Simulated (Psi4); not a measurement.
# UM06-L/def2-TZVP (core potential, sweep point 3) run of SbHF (SMILES [F][SbH])

What is the vertical doublet–quartet gap of SbHF at UM06-L/def2-TZVP (core potential, sweep point 3)? 

The results are computed with Psi4 1.11.

### Step 1. The structure to begin with

SbHF has 3 atoms, charge 0, and is taken as a doublet. As SMILES, `[F][SbH]`. Geometry: relaxed at PBE0-D4/def2-TZVP.

Bond lengths: F1–Sb2 1.920 Å, Sb2–H3 1.720 Å. Angles: F1–Sb2–H3 93.1°.

### Step 2. The energy at UM06-L/def2-TZVP (core potential, sweep point 3)

The input, job.py:

```python
import psi4

psi4.set_memory('1600 MB')
psi4.set_num_threads(1)
psi4.core.set_output_file('fhsb.out', False)

mol = psi4.geometry("""
0 2
F     -1.56129172     2.07926565    -0.64477455
Sb    -0.61189332    -1.41975124    -0.48358092
H      2.15239806    -0.78177970     1.10322211
units bohr
symmetry c1
""")

psi4.set_options({
    'basis': 'def2-TZVP',
    'reference': 'uks',
    'puream': True,
    'scf_type': 'pk',
    'dft_radial_points': 99,
    'dft_spherical_points': 590,
    'maxiter': 150,
})

energy_value = psi4.energy('m06-l')
print(f'm06-l energy: {energy_value:.10f} Eh')
```

On the command line:

```console
$ python job.py
```

fhsb.out:

```text
[...]
    !!!  WARNING: ECP capability is in beta. Please check occupations closely.  !!!
[...]
  Running in c1 symmetry.
[...]
  Nuclear repulsion =   65.913226851278438
[...]
  Multiplicity = 2
[...]
  Nalpha       = 17
  Nbeta        = 16
[...]
    Number of basis functions: 87
[...]
   @UKS iter   1:  -340.63578182251388   -1.50527e+00   9.50261e-03 ADIIS/DIIS
[...]
   @UKS iter   9:  -340.88860747156451   -1.16393e-08   5.52785e-07 DIIS
[...]
   @S^2 Observed:                7.527944091E-01
[...]
    Orbital Energies [Eh]
    ---------------------
    Alpha Occupied:
       1A    -24.457934     2A     -5.651002     3A     -3.895575
       4A     -3.890785     5A     -3.887421     6A     -1.282165
       7A     -1.274785     8A     -1.271578     9A     -1.268497
      10A     -1.268253    11A     -1.108207    12A     -0.532232
      13A     -0.379547    14A     -0.358854    15A     -0.354564
      16A     -0.275216    17A     -0.188045
    Alpha Virtual:
      18A     -0.072230    19A      0.000886    20A      0.127582
      21A      0.140132    22A      0.142971    23A      0.149407
      24A      0.174340    25A      0.200899    26A      0.201968
[...]
  @UKS Final Energy:  -340.88860747156451
   => Energetics <=
    Nuclear Repulsion Energy =             65.9132268512784378
    One-Electron Energy =                -691.5977388367753065
    Two-Electron Energy =                 315.2199737745642096
    DFT Exchange-Correlation Energy =     -30.4240692606317999
    Empirical Dispersion Energy =           0.0000000000000000
    VV10 Nonlocal Energy =                  0.0000000000000000
    Total Energy =                       -340.8886074715645123
[...]
 Multipole Moments:
 ------------------------------------------------------------------------------------
     Multipole            Electronic (a.u.)      Nuclear  (a.u.)        Total (a.u.)
 ------------------------------------------------------------------------------------
 L = 1.  Multiply by 2.5417464519 to convert [e a0] to [Debye]
 Dipole X            :          1.8386210           -1.7042597            0.1343612
 Dipole Y            :        -17.4062534           16.4774366           -0.9288168
 Dipole Z            :          0.0000052            0.0000000            0.0000052
 Magnitude           :                                                    0.9384847
[...]
```

On the terminal:

```text
m06-l energy: -340.8886074716 Eh
```

Wall time 15 s (1 thread of Intel Xeon Platinum 8488C (Sapphire Rapids), shared host); peak memory 0.77 GiB.

### Step 3. The quartet

The input, fhsb.py:

```python
import psi4

psi4.set_memory('1600 MB')
psi4.set_num_threads(1)
psi4.set_output_file('psi4.out', False)

molecule = psi4.geometry("""
0 4
F     -1.56129172     2.07926565    -0.64477455
Sb    -0.61189332    -1.41975124    -0.48358092
H      2.15239806    -0.78177970     1.10322211
units bohr
symmetry c1
""")

psi4.set_options({
    'basis': 'def2-TZVP',
    'reference': 'uks',
    'puream': True,
    'scf_type': 'pk',
    'dft_radial_points': 99,
    'dft_spherical_points': 590,
    'maxiter': 150,
})

E, wfn = psi4.energy("M06-L", return_wfn=True)
print(f'M06-L energy: {E:.10f} Eh')
```

On the command line:

```console
$ python fhsb.py
```

psi4.out:

```text
[...]
    !!!  WARNING: ECP capability is in beta. Please check occupations closely.  !!!
[...]
  Running in c1 symmetry.
[...]
  Nuclear repulsion =   65.913226851278438
[...]
  Multiplicity = 4
[...]
  Nalpha       = 18
  Nbeta        = 15
[...]
    Number of basis functions: 87
[...]
   @UKS iter   1:  -340.41630446935022   -1.28580e+00   9.98223e-03 ADIIS/DIIS
[...]
   @UKS iter  11:  -340.71553276296038   -6.24152e-08   5.99576e-07 DIIS
[...]
   @S^2 Observed:                3.754152687E+00
[...]
    Orbital Energies [Eh]
    ---------------------
    Alpha Occupied:
       1A    -24.479389     2A     -5.664284     3A     -3.909282
       4A     -3.904721     5A     -3.900350     6A     -1.292278
       7A     -1.290521     8A     -1.289659     9A     -1.284300
      10A     -1.282663    11A     -1.133726    12A     -0.566378
      13A     -0.420515    14A     -0.381693    15A     -0.378008
      16A     -0.331455    17A     -0.204575    18A     -0.110132
    Alpha Virtual:
      19A     -0.034827    20A      0.122853    21A      0.127452
      22A      0.136042    23A      0.142203    24A      0.168810
      25A      0.175121    26A      0.182988    27A      0.221691
[...]
  @UKS Final Energy:  -340.71553276296038
   => Energetics <=
    Nuclear Repulsion Energy =             65.9132268512784378
    One-Electron Energy =                -690.9847297116159552
    Two-Electron Energy =                 314.7390791199960631
    DFT Exchange-Correlation Energy =     -30.3831090226188856
    Empirical Dispersion Energy =           0.0000000000000000
    VV10 Nonlocal Energy =                  0.0000000000000000
    Total Energy =                       -340.7155327629603789
[...]
 Multipole Moments:
 ------------------------------------------------------------------------------------
     Multipole            Electronic (a.u.)      Nuclear  (a.u.)        Total (a.u.)
 ------------------------------------------------------------------------------------
 L = 1.  Multiply by 2.5417464519 to convert [e a0] to [Debye]
 Dipole X            :          2.0406823           -1.7042597            0.3364226
 Dipole Y            :        -16.9957158           16.4774366           -0.5182791
 Dipole Z            :          0.0000240            0.0000000            0.0000240
 Magnitude           :                                                    0.6178943
[...]
```

On the terminal:

```text
M06-L energy: -340.7155327630 Eh
```

Run time: 18 s. Hardware: 1 thread of Intel Xeon Platinum 8488C (Sapphire Rapids), shared host; peak memory 0.77 GiB.

### Step 4. Summary of results

Level: UM06-L/def2-TZVP (core potential, sweep point 3).

| quantity | value |
| --- | --- |
| doublet: total energy | -340.88861 Eh |
| doublet: dipole moment | 2.39 D |
| doublet: HOMO energy (highest over α and β) | -5.12 eV |
| doublet: LUMO energy (lowest over α and β) | -3.86 eV |
| doublet: ⟨S²⟩ | 0.753 |
| quartet: total energy | -340.71553 Eh |
| quartet: dipole moment | 1.57 D |
| quartet: HOMO energy (highest over α and β) | -3.00 eV |
| quartet: ⟨S²⟩ | 3.754 |
| vertical energy of the quartet above the doublet | 4.710 eV |

What this shows: At this shape the quartet lies 4.71 eV (454 kJ/mol) above the doublet.
